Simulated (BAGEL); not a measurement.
**CH4GeNO (SMILES [N]=C[O][GeH3]): levels of theory compared**

Aim: a comparison of 3 runs (UHF/3-21G, ROHF/6-31G*, UHF/6-31G*) of CH4GeNO. 

The results are computed with BAGEL 1.2.2.

37 further runs of the same task are left out: 4 that didn't finish, 33 set aside as unsound or not needed.

### 1 The system as given

The species is CH4GeNO (8 atoms), meant as a doublet with charge 0. SMILES: `[N]=C[O][GeH3]`. The C2–H5 distance was set to 1.428 Å, away from the relaxed value.

Bond lengths: N1–C2 1.235 Å, C2–O3 1.323 Å, O3–Ge4 1.836 Å, Ge4–H6 1.492 Å, Ge4–H7 1.492 Å, Ge4–H8 1.495 Å. Angles: N1–C2–O3 123.4°, C2–O3–Ge4 108.8°, O3–Ge4–H6 106.4°, O3–Ge4–H7 106.3°, O3–Ge4–H8 99.4°, H6–Ge4–H7 115.3°, H6–Ge4–H8 114.0°, H7–Ge4–H8 113.5°. A long bond or contact: C2–H5 1.428 Å.

### 2 The energy at UHF/3-21G (density fitting with qzvpp-jkfit) (run 1)

Contents of job.json:

```json
{ "bagel": [

{
  "title": "molecule",
  "basis": "3-21g",
  "df_basis": "qzvpp-jkfit",
  "angstrom": true,
  "geometry": [
    { "atom": "N", "xyz": [       0.813714,      -0.916033,       1.053234 ] },
    { "atom": "C", "xyz": [       1.056314,       0.110807,       0.410924 ] },
    { "atom": "O", "xyz": [       0.188704,       0.678387,      -0.410596 ] },
    { "atom": "Ge", "xyz": [      -1.361376,      -0.305683,      -0.408336 ] },
    { "atom": "H", "xyz": [       2.314440,       0.779300,       0.506490 ] },
    { "atom": "H", "xyz": [      -1.884526,      -0.262703,       0.988004 ] },
    { "atom": "H", "xyz": [      -0.997996,      -1.661953,      -0.911996 ] },
    { "atom": "H", "xyz": [      -2.161816,       0.497897,      -1.382126 ] }
  ]
},

{ "title": "uhf", "nopen": 1 },

{ "title": "print", "file": "orbitals.molden", "orbitals": true }

]}
```

Started as:

```sh
$ BAGEL_NUM_THREADS=1 BAGEL job.json > job.out
```

The program printed:

```text
* using 1 threads per process

  ===============================================================
  ===============================================================

  *** Geometry ***

  { "atom" : "N", "xyz" : [      1.537697,     -1.731051,      1.990324 ] },
  { "atom" : "C", "xyz" : [      1.996144,      0.209395,      0.776534 ] },
  { "atom" : "O", "xyz" : [      0.356599,      1.281966,     -0.775914 ] },
  { "atom" : "Ge", "xyz" : [     -2.572628,     -0.577657,     -0.771643 ] },
  { "atom" : "H", "xyz" : [      4.373658,      1.472664,      0.957127 ] },
  { "atom" : "H", "xyz" : [     -3.561238,     -0.496437,      1.867057 ] },
  { "atom" : "H", "xyz" : [     -1.885939,     -3.140636,     -1.723423 ] },
  { "atom" : "H", "xyz" : [     -4.085240,      0.940889,     -2.611840 ] },

  Number of auxiliary basis functions:      567

  Since a DF basis is specified, we compute 2- and 3-index integrals:
    o Being stored without compression. Storage requirement is 0.015 GB

  Number of basis functions:       57
  Number of electrons      :       57

    * METHOD: MOLECULE                             0.27

  *** Open-shell HF ***

  === Nuclear Repulsion ===
   263.7840139351

      * DIIS with orbital gradients will be used.

  === UHF iteration (3-21g) ===
      0      -2233.62650978          0.04491729           0.12
      1      -2233.75285747          0.02836328           0.12
      2      -2233.78936312          0.01731159           0.12
      3      -2233.80779268          0.00193355           0.11
      4      -2233.81017761          0.00107788           0.12
      5      -2233.81099555          0.00062234           0.12
      6      -2233.81194613          0.00037183           0.12
      7      -2233.81274905          0.00019865           0.11
      8      -2233.81317894          0.00009619           0.11
      9      -2233.81341499          0.00007485           0.11
[... 13 lines of this table left out ...]
     23      -2233.81384940          0.00000004           0.12
     24      -2233.81384940          0.00000003           0.12
     25      -2233.81384940          0.00000002           0.12
     26      -2233.81384940          0.00000001           0.12
    * SCF iteration converged.

    * S^2 (UHF) is 0.9179

    * Permanent dipole moment:
           (    0.484393,    -0.080134,     0.278758) a.u.

    * METHOD: UHF                                  3.41

    * METHOD: PRINT                                0.01

  ===============================================================
```

It took 3.9 s on 1 thread of Arm Neoverse V1, shared host; peak memory 0.1 GiB.

### 3 The energy at ROHF/6-31G(d) (density fitting with qzvpp-jkfit, spherical functions) (run 2)

Contents of calc.json:

```json
{ "bagel": [

{
  "title": "molecule",
  "basis": "6-31gs.json",
  "df_basis": "qzvpp-jkfit",
  "angstrom": "true",
  "geometry": [
    { "atom": "N", "xyz": [       0.813714,      -0.916033,       1.053234 ] },
    { "atom": "C", "xyz": [       1.056314,       0.110807,       0.410924 ] },
    { "atom": "O", "xyz": [       0.188704,       0.678387,      -0.410596 ] },
    { "atom": "Ge", "xyz": [      -1.361376,      -0.305683,      -0.408336 ] },
    { "atom": "H", "xyz": [       2.314440,       0.779300,       0.506490 ] },
    { "atom": "H", "xyz": [      -1.884526,      -0.262703,       0.988004 ] },
    { "atom": "H", "xyz": [      -0.997996,      -1.661953,      -0.911996 ] },
    { "atom": "H", "xyz": [      -2.161816,       0.497897,      -1.382126 ] }
  ]
},

{
  "title": "rohf",
  "charge": 0,
  "nopen": 1
},

{
  "title": "print",
  "file": "orbitals.molden",
  "orbitals": "true"
}

]}
```

The basis set 6-31G* is read from a file made from the Basis Set Exchange's data (not shown).

Started as:

```sh
$ BAGEL_NUM_THREADS=1 BAGEL calc.json > calc.out
```

The program printed:

```text
* using 1 threads per process

  ===============================================================
  ===============================================================

  *** Geometry ***

  { "atom" : "N", "xyz" : [      1.537697,     -1.731051,      1.990324 ] },
  { "atom" : "C", "xyz" : [      1.996144,      0.209395,      0.776534 ] },
  { "atom" : "O", "xyz" : [      0.356599,      1.281966,     -0.775914 ] },
  { "atom" : "Ge", "xyz" : [     -2.572628,     -0.577657,     -0.771643 ] },
  { "atom" : "H", "xyz" : [      4.373658,      1.472664,      0.957127 ] },
  { "atom" : "H", "xyz" : [     -3.561238,     -0.496437,      1.867057 ] },
  { "atom" : "H", "xyz" : [     -1.885939,     -3.140636,     -1.723423 ] },
  { "atom" : "H", "xyz" : [     -4.085240,      0.940889,     -2.611840 ] },

  Number of auxiliary basis functions:      567

  Since a DF basis is specified, we compute 2- and 3-index integrals:
    o Being stored without compression. Storage requirement is 0.031 GB

  Number of basis functions:       82
  Number of electrons      :       57

    * METHOD: MOLECULE                             0.37

  *** Open-shell HF ***

  === Nuclear Repulsion ===
   263.7840139351

      * DIIS with orbital gradients will be used.

  === ROHF iteration (6-31gs.json) ===
      0      -2244.20465660          0.03952503           0.19
      1      -2244.37740823          0.02677005           0.19
      2      -2244.44012223          0.01704923           0.19
      3      -2244.47611196          0.00224970           0.19
      4      -2244.47925716          0.00116442           0.19
      5      -2244.48039643          0.00060860           0.19
      6      -2244.48084719          0.00039696           0.19
      7      -2244.48103178          0.00027267           0.19
      8      -2244.48112984          0.00015965           0.19
      9      -2244.48117424          0.00006919           0.19
[... 10 lines of this table left out ...]
     20      -2244.48119186          0.00000003           0.19
     21      -2244.48119186          0.00000002           0.19
     22      -2244.48119186          0.00000001           0.19
     23      -2244.48119186          0.00000001           0.19
    * SCF iteration converged.

    * S^2 (ROHF) is 0.7500

    * Permanent dipole moment:
           (    0.495075,    -0.191261,     0.366635) a.u.

    * METHOD: ROHF                                 4.84

    * METHOD: PRINT                                0.02

  ===============================================================
```

Wall time 5.4 s (1 thread of Arm Neoverse V1, shared host); peak memory 0.14 GiB.

### 4 The energy at UHF/6-31G(d) (density fitting with qzvpp-jkfit, spherical functions) (run 3)

Contents of hf.json:

```json
{ "bagel" : [

{
  "title" : "molecule",
  "basis" : "6-31gs.json",
  "df_basis" : "qzvpp-jkfit",
  "angstrom" : true,
  "geometry" : [
    { "atom" : "N", "xyz" : [    0.813714,   -0.916033,    1.053234 ] },
    { "atom" : "C", "xyz" : [    1.056314,    0.110807,    0.410924 ] },
    { "atom" : "O", "xyz" : [    0.188704,    0.678387,   -0.410596 ] },
    { "atom" : "Ge", "xyz" : [   -1.361376,   -0.305683,   -0.408336 ] },
    { "atom" : "H", "xyz" : [    2.314440,    0.779300,    0.506490 ] },
    { "atom" : "H", "xyz" : [   -1.884526,   -0.262703,    0.988004 ] },
    { "atom" : "H", "xyz" : [   -0.997996,   -1.661953,   -0.911996 ] },
    { "atom" : "H", "xyz" : [   -2.161816,    0.497897,   -1.382126 ] }
  ]
},
{ "title" : "uhf", "nopen" : 1 },
{ "title" : "print", "file" : "orbitals.molden", "orbitals" : true }

]}
```

The basis set 6-31G* is read from a file made from the Basis Set Exchange's data (not shown).

Started as:

```sh
$ BAGEL_NUM_THREADS=1 BAGEL hf.json > hf.out
```

The program printed:

```text
* using 1 threads per process

  ===============================================================
  ===============================================================

  *** Geometry ***

  { "atom" : "N", "xyz" : [      1.537697,     -1.731051,      1.990324 ] },
  { "atom" : "C", "xyz" : [      1.996144,      0.209395,      0.776534 ] },
  { "atom" : "O", "xyz" : [      0.356599,      1.281966,     -0.775914 ] },
  { "atom" : "Ge", "xyz" : [     -2.572628,     -0.577657,     -0.771643 ] },
  { "atom" : "H", "xyz" : [      4.373658,      1.472664,      0.957127 ] },
  { "atom" : "H", "xyz" : [     -3.561238,     -0.496437,      1.867057 ] },
  { "atom" : "H", "xyz" : [     -1.885939,     -3.140636,     -1.723423 ] },
  { "atom" : "H", "xyz" : [     -4.085240,      0.940889,     -2.611840 ] },

  Number of auxiliary basis functions:      567

  Since a DF basis is specified, we compute 2- and 3-index integrals:
    o Being stored without compression. Storage requirement is 0.031 GB

  Number of basis functions:       82
  Number of electrons      :       57

    * METHOD: MOLECULE                             0.37

  *** Open-shell HF ***

  === Nuclear Repulsion ===
   263.7840139351

      * DIIS with orbital gradients will be used.

  === UHF iteration (6-31gs.json) ===
      0      -2244.20465660          0.03952503           0.19
      1      -2244.38766991          0.02631695           0.18
      2      -2244.44960923          0.01642533           0.19
      3      -2244.48272290          0.00200495           0.19
      4      -2244.48597791          0.00094451           0.19
      5      -2244.48710724          0.00052708           0.19
      6      -2244.48791429          0.00031054           0.19
      7      -2244.48840835          0.00018125           0.19
      8      -2244.48869363          0.00009372           0.19
      9      -2244.48882743          0.00004869           0.19
[... 14 lines of this table left out ...]
     24      -2244.48904126          0.00000005           0.19
     25      -2244.48904126          0.00000003           0.20
     26      -2244.48904126          0.00000002           0.19
     27      -2244.48904126          0.00000001           0.19
    * SCF iteration converged.

    * S^2 (UHF) is 0.8596

    * Permanent dipole moment:
           (    0.512036,    -0.159578,     0.351248) a.u.

    * METHOD: UHF                                  5.57

    * METHOD: PRINT                                0.02

  ===============================================================
```

It took 6.3 s on 1 thread of Arm Neoverse V1, shared host; peak memory 0.14 GiB.

### 5 Overview of the runs

| run | level | energy (Eh) | dipole moment (D) | ⟨S²⟩ | wall time |
| --- | --- | --- | --- | --- | --- |
| 1 | UHF/3-21G (density fitting with qzvpp-jkfit) | -2233.813849 | 1.44 | 0.918 | 3.9 s |
| 2 | ROHF/6-31G* (density fitting with qzvpp-jkfit, spherical functions) | -2244.481192 | 1.64 | 0.750 | 5.4 s |
| 3 | UHF/6-31G* (density fitting with qzvpp-jkfit, spherical functions) | -2244.489041 | 1.63 | 0.860 | 6.3 s |

### 6 Outcome

| quantity | value |
| --- | --- |
| run 3: total energy | -2244.48904 Eh |
| run 3: dipole moment | 1.63 D |
| run 3: ⟨S²⟩ | 0.860 |

In words: The dipole moment (its size) runs from 1.44 D (UHF/3-21G) to 1.64 D (ROHF/6-31G*). The two ends differ in method and basis. Spin contamination of the reference: run 1 ⟨S²⟩ = 0.92, run 3 ⟨S²⟩ = 0.86. All runs together took 16 s, the longest 6.3 s.
